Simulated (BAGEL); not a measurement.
# C3H2F4 (2,3,3,3-tetrafluoropropene): a chain of runs

Aim: a single-point energy (HF/6-31G*), then a single-point energy (NEVPT2(2,2)/6-31G*) of C3H2F4 (2,3,3,3-tetrafluoropropene). 

Program for the calculation: BAGEL 1.2.2.

1 further run of the same task is left out (set aside as unsound or not needed).

### Step 1. Starting point

C3H2F4 has 9 atoms, charge 0, and is taken as a singlet. As SMILES, `C=C(F)C(F)(F)F`. The C4–F5 distance was set to 1.803 Å, away from the relaxed value.

Bond lengths: C1–C2 1.315 Å, C2–F3 1.331 Å, C2–C4 1.505 Å, C4–F6 1.332 Å, C4–F7 1.335 Å, C1–H8 1.082 Å, C1–H9 1.079 Å. Angles: C1–C2–F3 123.0°, C1–C2–C4 125.9°, F3–C2–C4 111.1°, C2–C4–F6 111.2°, C2–C4–F7 110.9°, F6–C4–F7 108.1°, C2–C1–H8 120.5°, C2–C1–H9 119.9°, H8–C1–H9 119.6°. A long bond or contact: C4–F5 1.803 Å.

### Step 2. A single-point energy at HF/6-31G(d) (density fitting with svp-jkfit, spherical functions) (run 1)

File input.json:

```json
{ "bagel" : [

{
  "title" : "molecule",
  "basis" : "6-31gs.json",
  "df_basis" : "svp-jkfit",
  "angstrom" : "true",
  "geometry" : [
    { "atom" : "C", "xyz" : [    0.550255,   -1.049829,    1.272758 ] },
    { "atom" : "C", "xyz" : [    0.374255,   -0.633329,    0.037458 ] },
    { "atom" : "F", "xyz" : [    0.183155,   -1.460729,   -0.986842 ] },
    { "atom" : "C", "xyz" : [    0.358455,    0.801671,   -0.416042 ] },
    { "atom" : "F", "xyz" : [   -1.218900,    1.216800,   -1.184200 ] },
    { "atom" : "F", "xyz" : [    0.552255,    1.632071,    0.606758 ] },
    { "atom" : "F", "xyz" : [    1.314555,    1.026371,   -1.320642 ] },
    { "atom" : "H", "xyz" : [    0.545055,   -2.107029,    1.501158 ] },
    { "atom" : "H", "xyz" : [    0.701155,   -0.333329,    2.065958 ] }
  ]
},
{ "title" : "hf" },
{ "title" : "print", "file" : "orbitals.molden", "orbitals" : "true" }

]}
```

The basis set 6-31G* is read from a file made from the Basis Set Exchange's data (not shown).

Run with:

```sh
$ BAGEL_NUM_THREADS=1 BAGEL input.json > input.out
```

Standard output:

```text
* using 1 threads per process

  ===============================================================
  ===============================================================

  *** Geometry ***

  { "atom" : "C", "xyz" : [      1.039831,     -1.983889,      2.405164 ] },
  { "atom" : "C", "xyz" : [      0.707239,     -1.196818,      0.070785 ] },
  { "atom" : "F", "xyz" : [      0.346113,     -2.760378,     -1.864861 ] },
  { "atom" : "C", "xyz" : [      0.677382,      1.514939,     -0.786205 ] },
  { "atom" : "F", "xyz" : [     -2.303387,      2.299419,     -2.237814 ] },
  { "atom" : "F", "xyz" : [      1.043611,      3.084167,      1.146606 ] },
  { "atom" : "F", "xyz" : [      2.484149,      1.939560,     -2.495652 ] },
  { "atom" : "H", "xyz" : [      1.030005,     -3.981708,      2.836777 ] },
  { "atom" : "H", "xyz" : [      1.324991,     -0.629901,      3.904095 ] },

  Number of auxiliary basis functions:      569

  Since a DF basis is specified, we compute 2- and 3-index integrals:
    o Being stored without compression. Storage requirement is 0.047 GB

  Number of basis functions:      102
  Number of electrons      :       56

    * METHOD: MOLECULE                             0.39

  *** RHF ***

  === Nuclear Repulsion ===
   318.3471136993

      * DIIS with orbital gradients will be used.

  === RHF iteration (6-31gs.json) ===
      0       -511.95650888          0.02446593           0.13
      1       -512.13356596          0.02074870           0.13
      2       -512.39587725          0.00199601           0.13
      3       -512.40008269          0.00093689           0.13
      4       -512.40097079          0.00022038           0.12
      5       -512.40105938          0.00008088           0.12
      6       -512.40107256          0.00003199           0.12
      7       -512.40107462          0.00000838           0.12
      8       -512.40107471          0.00000362           0.13
      9       -512.40107472          0.00000150           0.13
     10       -512.40107473          0.00000064           0.12
     11       -512.40107473          0.00000019           0.13
     12       -512.40107473          0.00000008           0.13
     13       -512.40107473          0.00000004           0.13
     14       -512.40107473          0.00000002           0.13
     15       -512.40107473          0.00000001           0.12
    * SCF iteration converged.

    * Permanent dipole moment:
           (   -0.854433,     0.693187,    -1.285753) a.u.

    * METHOD: HF                                   2.28

    * METHOD: PRINT                                0.03

  ===============================================================
```

It took 2.8 s on 1 thread of Arm Neoverse V1, shared host; peak memory 0.17 GiB.

### Step 3. The energy at NEVPT2(2,2)/6-31G(d) (density fitting with svp-jkfit, spherical functions) (run 2)

File calc.json:

```json
{ "bagel" : [

{
  "title" : "molecule",
  "basis" : "6-31gs.json",
  "df_basis" : "svp-jkfit",
  "angstrom" : true,
  "geometry" : [
    { "atom" : "C", "xyz" : [    0.550255,   -1.049829,    1.272758 ] },
    { "atom" : "C", "xyz" : [    0.374255,   -0.633329,    0.037458 ] },
    { "atom" : "F", "xyz" : [    0.183155,   -1.460729,   -0.986842 ] },
    { "atom" : "C", "xyz" : [    0.358455,    0.801671,   -0.416042 ] },
    { "atom" : "F", "xyz" : [   -1.218900,    1.216800,   -1.184200 ] },
    { "atom" : "F", "xyz" : [    0.552255,    1.632071,    0.606758 ] },
    { "atom" : "F", "xyz" : [    1.314555,    1.026371,   -1.320642 ] },
    { "atom" : "H", "xyz" : [    0.545055,   -2.107029,    1.501158 ] },
    { "atom" : "H", "xyz" : [    0.701155,   -0.333329,    2.065958 ] }
  ]
},
{ "title" : "hf" },
{ "title" : "casscf", "nstate" : 1, "nact" : 2, "nclosed" : 27, "active" : [27, 29], "maxiter" : 200, "natocc" : true },
{ "title" : "nevpt2", "nstate" : 1, "nact" : 2, "nclosed" : 27, "active" : [27, 29], "maxiter" : 200, "natocc" : true, "ncore" : 7 },
{ "title" : "print", "file" : "orbitals.molden", "orbitals" : true }

]}
```

The basis set 6-31G* is read from a file made from the Basis Set Exchange's data (not shown).

Run with:

```sh
$ BAGEL_NUM_THREADS=1 BAGEL calc.json > calc.out
```

Standard output:

```text
* using 1 threads per process

  ===============================================================
  ===============================================================

  *** Geometry ***

  { "atom" : "C", "xyz" : [      1.039831,     -1.983889,      2.405164 ] },
  { "atom" : "C", "xyz" : [      0.707239,     -1.196818,      0.070785 ] },
  { "atom" : "F", "xyz" : [      0.346113,     -2.760378,     -1.864861 ] },
  { "atom" : "C", "xyz" : [      0.677382,      1.514939,     -0.786205 ] },
  { "atom" : "F", "xyz" : [     -2.303387,      2.299419,     -2.237814 ] },
  { "atom" : "F", "xyz" : [      1.043611,      3.084167,      1.146606 ] },
  { "atom" : "F", "xyz" : [      2.484149,      1.939560,     -2.495652 ] },
  { "atom" : "H", "xyz" : [      1.030005,     -3.981708,      2.836777 ] },
  { "atom" : "H", "xyz" : [      1.324991,     -0.629901,      3.904095 ] },

  Number of auxiliary basis functions:      569

  Since a DF basis is specified, we compute 2- and 3-index integrals:
    o Being stored without compression. Storage requirement is 0.047 GB

  Number of basis functions:      102
  Number of electrons      :       56

    * METHOD: MOLECULE                             0.39

  *** RHF ***

  === Nuclear Repulsion ===
   318.3471136993

      * DIIS with orbital gradients will be used.

  === RHF iteration (6-31gs.json) ===
      0       -511.95650888          0.02446593           0.13
      1       -512.13356596          0.02074870           0.13
      2       -512.39587725          0.00199601           0.13
      3       -512.40008269          0.00093689           0.13
      4       -512.40097079          0.00022038           0.13
      5       -512.40105938          0.00008088           0.12
      6       -512.40107256          0.00003199           0.12
      7       -512.40107462          0.00000838           0.12
      8       -512.40107471          0.00000362           0.12
      9       -512.40107472          0.00000150           0.12
     10       -512.40107473          0.00000064           0.12
     11       -512.40107473          0.00000019           0.12
     12       -512.40107473          0.00000008           0.12
     13       -512.40107473          0.00000004           0.13
     14       -512.40107473          0.00000002           0.13
     15       -512.40107473          0.00000001           0.13
    * SCF iteration converged.

    * Permanent dipole moment:
           (   -0.854433,     0.693187,    -1.285753) a.u.

    * METHOD: HF                                   2.23

  ---------------------------
      CASSCF calculation
  ---------------------------

    ==== Active orbitals : =====
         Orbital 27
         Orbital 29
    ============================

    * nstate   :      1
    * nclosed  :     27
    * nact     :      2
    * nvirt    :     73
  === CASSCF iteration (6-31gs.json) ===

    * Using the second-order algorithm

      0  0      -512.40625387     1.03e-03      0.03

      1  0      -512.44069782     2.62e-03      0.67

      2  0      -512.44676664     1.69e-03      0.81

      3  0      -512.44771119     9.43e-04      0.81

      4  0      -512.44792007     4.54e-04      0.77

      5  0      -512.44796575     2.11e-04      0.80

      6  0      -512.44797548     9.72e-05      0.82

      7  0      -512.44797753     4.45e-05      0.86

      8  0      -512.44797795     2.03e-05      0.83

      9  0      -512.44797804     9.27e-06      0.84

     10  0      -512.44797806     4.23e-06      0.80

     11  0      -512.44797807     1.93e-06      0.81

     12  0      -512.44797807     8.80e-07      0.74

     13  0      -512.44797807     4.01e-07      0.74

     14  0      -512.44797807     1.83e-07      0.76

     15  0      -512.44797807     8.34e-08      0.73

     16  0      -512.44797807     3.80e-08      0.62

     17  0      -512.44797807     1.73e-08      0.62

     18  0      -512.44797807     7.92e-09      0.54

    * Second-order optimization converged. *

     guess   0:   closed 1.                   open ..

  === FCI iteration ===

      0  0      -512.39524287     1.16e-01      0.00
      1  0      -512.44474184     2.30e-02      0.00
      2  0 *    -512.44797807     1.21e-15      0.00

     * ci vector, state   0, <S^2> = 0.0000
       2.     0.9744210402
       .2    -0.2247301411

    * METHOD: CASSCF                              13.88

    * freezing 7 orbitals

  === DF-NEVPT2 calculation ===

    * 3-index integral transformation done
    * assembly done

      NEVPT2 correlation energy:   -1.0158828569      0.48

          (+0)     -0.8861255745
          (+0)'    -0.0457464756
          (+1)     -0.0304231832
          (+1)'    -0.0000000000
          (+2)     -0.0013044308
          (-1)     -0.0485950695
          (-1)'     0.0000000000
          (-2)     -0.0036881233

      NEVPT2 total energy:       -513.4638609238

    * METHOD: NEVPT2                               0.72

    * METHOD: PRINT                                0.03

  ===============================================================
```

Wall time 17 s (1 thread of Arm Neoverse V1, shared host); peak memory 0.17 GiB.

### Step 4. Outcome

| quantity | value |
| --- | --- |
| run 1, HF/6-31G*: total energy | -512.40107 Eh |
| run 1, HF/6-31G*: dipole moment | 4.30 D |
| run 1, HF/6-31G*: HOMO energy | -11.70 eV |
| run 1, HF/6-31G*: LUMO energy | 2.14 eV |
| run 1, HF/6-31G*: HOMO–LUMO gap | 13.84 eV |
| run 2, NEVPT2(2,2)/6-31G*: total energy | -513.46386 Eh |
